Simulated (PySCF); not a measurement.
**C3H10SeSi: a tour of settings**

Which settings matter for C3H10SeSi (`CC[SiH2][Se]C`)?

The runs use PySCF 2.14.0, with density-fitted response routines of our own; the level of theory stands in each step. All values are computed, except where a source is named. Atoms are numbered from 0 throughout.

## (1) Starting geometry

15 atoms, charge 0, multiplicity 1; geometry from: GFN2-xTB.

Bonds of the start (Å): C0–C1 1.52, C1–Si2 1.89, Si2–Se3 2.28, Se3–C4 1.95, C0–H5 1.09, C0–H6 1.09, C0–H7 1.09, C1–H8 1.09, C1–H9 1.09, Si2–H10 1.47, Si2–H11 1.47, C4–H12 1.09, C4–H13 1.09, C4–H14 1.09.

## (2) NMR shieldings: PBE0/pcSseg-1

The job: settings as JSON, then the geometry in Å.

```
{"job": {"kind": "nmr", "xc": "PBE0", "basis": "pcSseg-1"}, "charge": 0, "multiplicity": 1}
C     -2.670505    -0.535625     0.000789
C     -1.586950     0.425467    -0.463529
Si     0.157489    -0.229702    -0.119175
Se     1.602154     1.348521    -0.913124
C      3.252350     0.429870    -0.412367
H     -2.594165    -0.714271     1.070868
H     -3.660292    -0.132808    -0.207849
H     -2.579167    -1.492919    -0.507136
H     -1.718541     1.388873     0.033284
H     -1.700639     0.611957    -1.533398
H      0.428510    -1.495426    -0.810575
H      0.415022    -0.414764     1.313689
H      3.293296    -0.532495    -0.914820
H      4.083378     1.053243    -0.729953
H      3.273644     0.298068     0.665730
```

With the program's defaults for keys left out, this is: GIAO PBE0/pcSseg-1 NMR shielding, non-relativistic, gas phase.

Run with:

```console
> OMP_NUM_THREADS=1 python probes_run.py task.json out
```

The driver reads the jobs from task.json and runs them one after another.

Output:

```text
coarse grid: 54008 points
cycle   1  E = -2810.5283330896  dE = -8.647e-01  |g| = 7.265e-01  |ddm| = 3.427e+00
cycle   2  E = -2810.5268503538  dE =  1.483e-03  |g| = 5.052e-01  |ddm| = 6.660e-01
cycle   3  E = -2810.5656989073  dE = -3.885e-02  |g| = 1.375e-01  |ddm| = 4.378e-01
cycle   4  E = -2810.5704506653  dE = -4.752e-03  |g| = 2.242e-02  |ddm| = 1.338e-01
cycle   5  E = -2810.5705615408  dE = -1.109e-04  |g| = 4.283e-03  |ddm| = 2.532e-02
cycle   6  E = -2810.5705664829  dE = -4.942e-06  |g| = 1.504e-03  |ddm| = 5.671e-03
final grid: 112344 points
cycle   7  E = -2810.5705351290  dE =  3.632e-07  |g| = 1.972e-03  |ddm| = 3.069e-03
cycle   8  E = -2810.5705343184  dE =  8.106e-07  |g| = 2.673e-03  |ddm| = 3.875e-03
cycle   9  E = -2810.5705360122  dE = -1.694e-06  |g| = 1.285e-04  |ddm| = 2.289e-03
cycle  10  E = -2810.5705360167  dE = -4.559e-09  |g| = 8.188e-06  |ddm| = 1.272e-04
cycle  11  E = -2810.5705360168  dE = -2.456e-11  |g| = 1.897e-06  |ddm| = 1.457e-05
converged SCF energy = -2810.5705360168

GIAO shielding tensors (ppm)
atom      isotropic    diamagn.    paramagn.     s11        s22        s33       span
  0 C      175.642     245.369     -69.727    168.799    168.977    189.150     20.351
  1 C      179.318     253.727     -74.409    172.944    173.824    191.185     18.241
  2 Si     367.586     880.967    -513.381    334.726    338.177    429.854     95.128
  3 Se    2122.945    3002.836    -879.891   1853.743   1887.865   2627.227    773.484
  4 C      177.825     247.924     -70.098    167.662    172.647    193.166     25.504
  5 H       30.670      29.402       1.268     25.889     29.083     37.038     11.149
  6 H       30.174      27.148       3.026     24.837     27.505     38.180     13.342
  7 H       30.666      29.104       1.562     25.887     29.078     37.033     11.145
  8 H       30.642      32.126      -1.485     24.826     31.036     36.063     11.237
  9 H       30.650      31.684      -1.035     24.815     31.093     36.041     11.225
 10 H       26.922      30.669      -3.747     22.844     25.789     32.134      9.291
 11 H       26.927      30.763      -3.836     22.873     25.786     32.121      9.248
 12 H       29.772      29.454       0.319     23.133     27.426     38.757     15.624
 13 H       29.937      27.881       2.056     23.354     26.718     39.740     16.386
 14 H       29.760      29.732       0.028     23.103     27.414     38.764     15.661
```

It took 25 s on 1 thread of Arm Neoverse V1, shared host; peak memory 0.73 GiB.

Shifts follow as δ = σ(reference) − σ, with reference shieldings (ppm) from runs at the same level and on the same kind of geometry: 1H TMS 31.72, 13C TMS 186.9, 29Si TMS 349.2, 77Se Me2Se 1758. The references are single molecules in the gas phase. Atoms listed in one row are averaged.

```tsv
atoms	environment	σ (ppm)	δ (ppm)
C0	methyl carbon	175.6	11.3
C4	methyl carbon bonded to Se	177.8	9.1
C1	sp3 CH2 bonded to Si	179.3	7.6
H10, H11	hydrogen on a silicon bonded to C, Se	26.92	4.79
H12, H13, H14	hydrogen on a methyl carbon bonded to Se	29.82	1.89
H5, H6, H7	hydrogen on a methyl carbon	30.50	1.21
H8, H9	hydrogen on an sp3 CH2 bonded to Si	30.65	1.07
Si2	silicon bonded to C, Se, 2 H	367.6	-18.4
Se3	selenium bonded to C, Si	2123	-365
```

Charges from the same density, by scheme (e):

```tsv
atoms	Mulliken	IAO	Hirshfeld	ESP fit
C0	-0.29	-0.41	-0.11	-0.37
C1	-0.57	-0.53	-0.15	0.07
Si2	0.65	0.63	0.29	0.06
Se3	-0.40	-0.12	-0.07	-0.22
C4	-0.35	-0.53	-0.13	-0.45
```

Mayer bond orders: C0–C1 1.05, C1–Si2 0.93, Si2–Se3 0.95, Se3–C4 1.02.

Orbitals, density, ELF and potential are computed afterwards from the orbital file.

Frontier orbitals at PBE0/pcSseg-1, with the share of their density that lies nearest to each atom:

```tsv
orbital	energy (eV)	lies on
HOMO	-6.32	Se3 81 %
LUMO	0.08	Se3 26 %; Si2 14 %; H10, H11 about 9 % each
```

ELF in a plane through or near 7 of the atoms.

Values, 10 rows by 14 columns:
```
0.00 0.00 0.00 0.00 0.00 0.01 0.00 0.00 0.00 0.00 0.00 0.00 0.00 0.00
0.00 0.00 0.00 0.00 0.33 0.59 0.15 0.00 0.01 0.00 0.00 0.00 0.00 0.00
0.00 0.00 0.00 0.01 0.66 0.83 0.46 0.01 0.08 0.05 0.00 0.00 0.00 0.00
0.00 0.00 0.93 0.36 0.56 0.38 0.56 0.07 0.62 0.31 0.09 0.41 0.00 0.00
0.00 0.04 0.99 0.96 0.86 0.20 0.84 0.65 0.40 0.79 0.98 0.99 0.01 0.00
0.00 0.01 0.65 0.40 0.51 0.29 0.08 0.48 0.73 0.43 0.88 0.94 0.01 0.00
0.00 0.00 0.04 0.32 0.32 0.03 0.28 0.14 0.05 0.57 0.40 0.05 0.00 0.00
0.00 0.00 0.00 0.03 0.02 0.01 0.16 0.17 0.01 0.08 0.06 0.00 0.00 0.00
0.00 0.00 0.00 0.00 0.00 0.00 0.02 0.02 0.00 0.01 0.00 0.00 0.00 0.00
0.00 0.00 0.00 0.00 0.00 0.00 0.00 0.00 0.00 0.00 0.00 0.00 0.00 0.00
```
The map spans 13.6 Å across and 7.9 Å up, centred on the molecule. Atoms in the plane (x, y in Å): C0 (2.7, -0.2), C1 (1.5, 0.7), Si2 (-0.1, -0.3), Se3 (-1.8, 1.3), C4 (-3.3, 0.1), H6 (3.6, 0.3), H13 (-4.2, 0.6).

log10 of the density (e/Å³) in the same plane.

Values, 10 rows by 14 columns:
```
-4.0 -4.0 -4.0 -4.0 -3.0 -2.7 -3.2 -4.0 -4.0 -4.0 -4.0 -4.0 -4.0 -4.0
-4.0 -4.0 -4.0 -2.8 -1.8 -1.4 -1.9 -2.8 -2.7 -2.9 -3.9 -4.0 -4.0 -4.0
-4.0 -4.0 -3.0 -2.1 -0.9 -0.3 -1.1 -2.0 -1.5 -1.8 -2.8 -3.6 -4.0 -4.0
-4.0 -3.1 -1.5 -1.0 -0.3  2.2 -0.4 -1.2 -0.2 -0.7 -1.6 -2.1 -3.5 -4.0
-4.0 -2.6 -0.6  0.2  0.0  0.1 -0.2 -0.3  0.9  0.0  0.0 -1.0 -2.8 -4.0
-4.0 -2.8 -1.1  0.1  0.0 -0.7 -0.1  0.6 -0.2  0.3  0.2 -1.0 -2.9 -4.0
-4.0 -3.4 -2.0 -0.8 -0.8 -1.5 -0.6 -0.5 -1.2 -0.3 -0.5 -1.9 -3.3 -4.0
-4.0 -4.0 -2.9 -2.1 -2.2 -2.3 -1.4 -1.4 -2.1 -1.6 -1.7 -2.8 -4.0 -4.0
-4.0 -4.0 -4.0 -3.3 -3.2 -3.0 -2.4 -2.4 -2.9 -2.7 -2.8 -3.7 -4.0 -4.0
-4.0 -4.0 -4.0 -4.0 -4.0 -4.0 -3.5 -3.5 -4.0 -4.0 -4.0 -4.0 -4.0 -4.0
```
The map spans 13.6 Å across and 7.9 Å up, centred on the molecule. Atoms in the plane (x, y in Å): C0 (2.7, -0.2), C1 (1.5, 0.7), Si2 (-0.1, -0.3), Se3 (-1.8, 1.3), C4 (-3.3, 0.1), H6 (3.6, 0.3), H13 (-4.2, 0.6).

On the surface of density 0.002 e/bohr³ the electrostatic potential runs from -1.03 V near Se3 to 0.85 V near H10.

## (3) Ultraviolet spectrum: PBE0/def2-SVPD

Settings changed since step 2:

```diff
@@ -1,2 +1,2 @@
-{"job": {"kind": "nmr", "xc": "PBE0", "basis": "pcSseg-1"}, "charge": 0, "multiplicity": 1}
+{"job": {"kind": "uv", "xc": "PBE0", "basis": "def2-SVPD", "nstates": 6, "ntriplets": 2}, "charge": 0, "multiplicity": 1}
 C     -2.670505    -0.535625     0.000789
```

Level: TDDFT PBE0/def2-SVPD, vertical, gas phase, core orbitals frozen in the response.

Output:

```text
coarse grid: 54008 points
cycle   1  E = -2810.3598469050  dE = -7.808e-01  |g| = 3.467e-01  |ddm| = 4.738e+00
cycle   2  E = -2810.3563239062  dE =  3.523e-03  |g| = 3.622e-01  |ddm| = 1.024e+00
cycle   3  E = -2810.3923264437  dE = -3.600e-02  |g| = 4.343e-02  |ddm| = 4.753e-01
cycle   4  E = -2810.3927784095  dE = -4.520e-04  |g| = 8.654e-03  |ddm| = 7.176e-02
cycle   5  E = -2810.3927997777  dE = -2.137e-05  |g| = 4.470e-03  |ddm| = 2.577e-02
cycle   6  E = -2810.3928038930  dE = -4.115e-06  |g| = 6.675e-04  |ddm| = 7.087e-03
final grid: 112344 points
cycle   7  E = -2810.3927503906  dE = -3.247e-08  |g| = 7.361e-04  |ddm| = 5.333e-03
cycle   8  E = -2810.3927503373  dE =  5.333e-08  |g| = 8.727e-04  |ddm| = 2.375e-03
cycle   9  E = -2810.3927504995  dE = -1.622e-07  |g| = 3.896e-05  |ddm| = 1.295e-03
cycle  10  E = -2810.3927505000  dE = -5.102e-10  |g| = 8.815e-06  |ddm| = 7.952e-05
converged SCF energy = -2810.3927505000

Static polarisability (au): isotropic 94.848, principal 76.710 87.831 120.002

Singlet excitations
state   eV       nm        f      main configurations
  1   4.7563    260.7   0.00193   H->L 0.96
  2   5.5116    225.0   0.02929   H->L+1 0.90
  3   5.8998    210.1   0.00413   H->L+2 0.89
  4   6.2866    197.2   0.00735   H->L+3 0.85
  5   6.4753    191.5   0.00282   H->L+5 0.62, H->L+4 0.24, H->L+3 0.09
  6   6.5972    187.9   0.04405   H->L+4 0.67, H->L+5 0.26

Triplet excitations (Tamm-Dancoff, eV): 4.3911 5.1108
```

Wall time 33 s (1 thread of Arm Neoverse V1, shared host); peak memory 0.8 GiB.

The orbitals next to the gap, with their largest atomic shares:

```tsv
orbital	eV	atoms
HOMO−3	-9.58	Si2 26 %, H10 16 %, C1 16 %
HOMO−2	-8.65	C1 29 %, Si2 19 %, Se3 11 %
HOMO−1	-8.12	Se3 55 %, Si2 18 %, C4 9 %
HOMO	-6.32	Se3 73 %, C4 10 %, Si2 10 %
LUMO	-0.17	Se3 42 %, Si2 18 %, C4 10 %
LUMO+1	0.46	Se3 44 %, Si2 13 %, C4 10 %
LUMO+2	0.61	Si2 26 %, Se3 20 %, C0 8 %
```

With each of the 6 states as a Gaussian band of 0.4 eV half-width at 1/e, the curve within the window shown has maxima at 224 nm (ε 1,300), 189 nm (ε 2,100) L/(mol cm). Beyond the last state computed it falls off for lack of states. The curve at chosen wavelengths:

```json
{"nm": "180", "ε (L/mol/cm)": "1083"}
{"nm": "185", "ε (L/mol/cm)": "1826"}
{"nm": "189", "ε (L/mol/cm)": "2075"}
{"nm": "194", "ε (L/mol/cm)": "1824"}
{"nm": "199", "ε (L/mol/cm)": "1295"}
{"nm": "204", "ε (L/mol/cm)": "908"}
{"nm": "208", "ε (L/mol/cm)": "816"}
{"nm": "213", "ε (L/mol/cm)": "930"}
{"nm": "218", "ε (L/mol/cm)": "1139"}
{"nm": "222", "ε (L/mol/cm)": "1252"}
{"nm": "227", "ε (L/mol/cm)": "1232"}
{"nm": "232", "ε (L/mol/cm)": "1042"}
{"nm": "237", "ε (L/mol/cm)": "769"}
{"nm": "241", "ε (L/mol/cm)": "558"}
{"nm": "246", "ε (L/mol/cm)": "352"}
{"nm": "251", "ε (L/mol/cm)": "222"}
{"nm": "256", "ε (L/mol/cm)": "150"}
{"nm": "260", "ε (L/mol/cm)": "117"}
{"nm": "265", "ε (L/mol/cm)": "92"}
{"nm": "270", "ε (L/mol/cm)": "73"}
{"nm": "274", "ε (L/mol/cm)": "59"}
{"nm": "279", "ε (L/mol/cm)": "44"}
{"nm": "284", "ε (L/mol/cm)": "31"}
{"nm": "289", "ε (L/mol/cm)": "21"}
{"nm": "293", "ε (L/mol/cm)": "14"}
{"nm": "298", "ε (L/mol/cm)": "9"}
```

Leading natural transition orbitals of singlet state 6: the hole lies on Se3 81 %; the particle on Se3 19 %; 4 H atoms about 12 % each; H8, H9, H13 about 7 % each.

Leading natural transition orbitals of singlet state 1: the hole lies on Se3 81 %; the particle on Se3 32 %; Si2 11 %; H13 10 %.

Ground-state properties from the same run:

```tsv
property	computed
dipole moment (D)	1.13
polarisability (Å³)	14.05
HOMO–LUMO gap (eV)	6.15
−ε(HOMO) (eV)	6.32
```

## (4) Ultraviolet spectrum: PBE0/pcseg-1

Settings changed since step 3:

```diff
@@ -1,2 +1,2 @@
-{"job": {"kind": "uv", "xc": "PBE0", "basis": "def2-SVPD", "nstates": 6, "ntriplets": 2}, "charge": 0, "multiplicity": 1}
+{"job": {"kind": "uv", "xc": "PBE0", "basis": "pcseg-1", "nstates": 25, "ntriplets": 2, "tda": true}, "charge": 0, "multiplicity": 1}
 C     -2.670505    -0.535625     0.000789
```

Level: TDA PBE0/pcseg-1, vertical, gas phase, core orbitals frozen in the response.

Output:

```text
coarse grid: 54008 points
cycle   1  E = -2810.5071057350  dE = -7.911e-01  |g| = 3.196e-01  |ddm| = 3.663e+00
cycle   2  E = -2810.5034146121  dE =  3.691e-03  |g| = 3.470e-01  |ddm| = 7.882e-01
cycle   3  E = -2810.5368598341  dE = -3.345e-02  |g| = 2.954e-02  |ddm| = 3.949e-01
cycle   4  E = -2810.5370819137  dE = -2.221e-04  |g| = 1.160e-02  |ddm| = 5.217e-02
cycle   5  E = -2810.5371194171  dE = -3.750e-05  |g| = 2.472e-03  |ddm| = 2.074e-02
cycle   6  E = -2810.5371209930  dE = -1.576e-06  |g| = 7.878e-04  |ddm| = 4.391e-03
final grid: 112344 points
cycle   7  E = -2810.5370898513  dE =  5.017e-08  |g| = 9.124e-04  |ddm| = 2.614e-03
cycle   8  E = -2810.5370897256  dE =  1.257e-07  |g| = 1.116e-03  |ddm| = 2.754e-03
cycle   9  E = -2810.5370901275  dE = -4.019e-07  |g| = 7.692e-05  |ddm| = 1.491e-03
cycle  10  E = -2810.5370901290  dE = -1.585e-09  |g| = 9.734e-06  |ddm| = 7.530e-05
cycle  11  E = -2810.5370901291  dE = -3.092e-11  |g| = 1.437e-06  |ddm| = 1.581e-05
converged SCF energy = -2810.5370901291

Static polarisability (au): isotropic 81.346, principal 63.234 74.910 105.894

Singlet excitations
state   eV       nm        f      main configurations
  1   4.9648    249.7   0.00348   H->L 0.96
  2   5.7672    215.0   0.00661   H->L+1 0.97
  3   6.5766    188.5   0.00585   H->L+2 0.87, H->L+3 0.10
  4   7.0192    176.6   0.00146   H->L+3 0.88, H->L+2 0.09
  5   7.0387    176.1   0.02512   H-1->L 0.72, H->L+5 0.21
  6   7.5856    163.4   0.00847   H->L+4 0.76, H-1->L+1 0.13
  7   7.5929    163.3   0.01193   H-1->L+1 0.36, H->L+5 0.29, H->L+4 0.17
  8   7.6416    162.2   0.01005   H-2->L 0.70, H->L+5 0.12
  9   7.9977    155.0   0.25299   H-1->L+1 0.34, H->L+5 0.22, H-1->L 0.12
 10   8.0914    153.2   0.06677   H->L+6 0.85
 11   8.2712    149.9   0.00188   H->L+8 0.86
 12   8.3220    149.0   0.17303   H-2->L+1 0.82
 13   8.4031    147.5   0.00560   H->L+7 0.42, H-3->L 0.42, H->L+10 0.09
 14   8.4384    146.9   0.07773   H-1->L+2 0.80
 15   8.4444    146.8   0.00136   H->L+7 0.43, H-3->L 0.43
 16   8.5084    145.7   0.02176   H->L+9 0.82
 17   8.5585    144.9   0.00106   H->L+10 0.85, H->L+7 0.10
 18   8.9141    139.1   0.00831   H-4->L 0.80
 19   8.9788    138.1   0.04284   H-2->L+2 0.73, H-1->L+3 0.08
 20   9.0850    136.5   0.12527   H-1->L+3 0.63, H-2->L+2 0.13, H->L+12 0.09
 21   9.1118    136.1   0.00084   H-3->L+1 0.47, H-5->L 0.20, H-1->L+5 0.20
 22   9.1364    135.7   0.00132   H-5->L 0.69, H-3->L+1 0.22
 23   9.2241    134.4   0.00117   H-1->L+5 0.64, H-3->L+1 0.20
 24   9.3779    132.2   0.00317   H->L+12 0.45, H-1->L+4 0.41
 25   9.3856    132.1   0.00678   H->L+11 0.84, H->L+13 0.09

Triplet excitations (Tamm-Dancoff, eV): 4.5529 5.2778
```

Wall time 17 s (1 thread of Arm Neoverse V1, shared host).

This run: HOMO -6.30 eV, LUMO 0.10 eV; lowest singlet 4.96 eV.

## (5) Excited states and response: mPW1PW91/def2-SVPD

Settings changed since step 4:

```diff
@@ -1,2 +1,2 @@
-{"job": {"kind": "uv", "xc": "PBE0", "basis": "pcseg-1", "nstates": 25, "ntriplets": 2, "tda": true}, "charge": 0, "multiplicity": 1}
+{"job": {"kind": "uv", "xc": "mPW1PW91", "basis": "def2-SVPD", "nstates": 6, "ntriplets": 5, "tda": true, "grid": 0, "scf": {"conv": 0.1, "max_cycle": 85}}, "charge": 0, "multiplicity": 1}
 C     -2.670505    -0.535625     0.000789
```

With the program's defaults for keys left out, this is: TDA mPW1PW91/def2-SVPD, vertical, gas phase, core orbitals frozen in the response.

Output:

```text
final grid: 13536 points
cycle   1  E = -2811.0400755081  dE = -7.817e-01  |g| = 3.541e-01  |ddm| = 4.741e+00
cycle   2  E = -2811.0360988988  dE =  3.977e-03  |g| = 3.722e-01  |ddm| = 1.075e+00
cycle   3  E = -2811.0742077300  dE = -3.811e-02  |g| = 4.307e-02  |ddm| = 5.002e-01
converged SCF energy = -2811.0742077300

Static polarisability (au): isotropic 94.803, principal 76.696 87.800 119.915

Singlet excitations
state   eV       nm        f      main configurations
  1   4.6797    264.9   0.00253   H->L 0.95
  2   5.4217    228.7   0.03248   H->L+1 0.78, H->L+2 0.19
  3   5.7764    214.6   0.00458   H->L+2 0.75, H->L+1 0.19
  4   6.1142    202.8   0.00679   H->L+3 0.89
  5   6.3074    196.6   0.00026   H->L+5 0.90
  6   6.3967    193.8   0.04756   H->L+4 0.96

Triplet excitations (Tamm-Dancoff, eV): 4.3154 5.0149 5.5230 5.9291 6.0313
```

Run time: 15 s. Hardware: 1 thread of Arm Neoverse V1, shared host; peak memory 0.87 GiB.

It converged, yet the result is unsound: the SCF threshold of 0.1 Eh is far too loose; grid level 0 is too coarse. Its HOMO lies at -6.19 eV, against -6.32 eV in step 3 (PBE0/def2-SVPD), a different level, so the two don't compare directly.

[end of part 1 of 2]
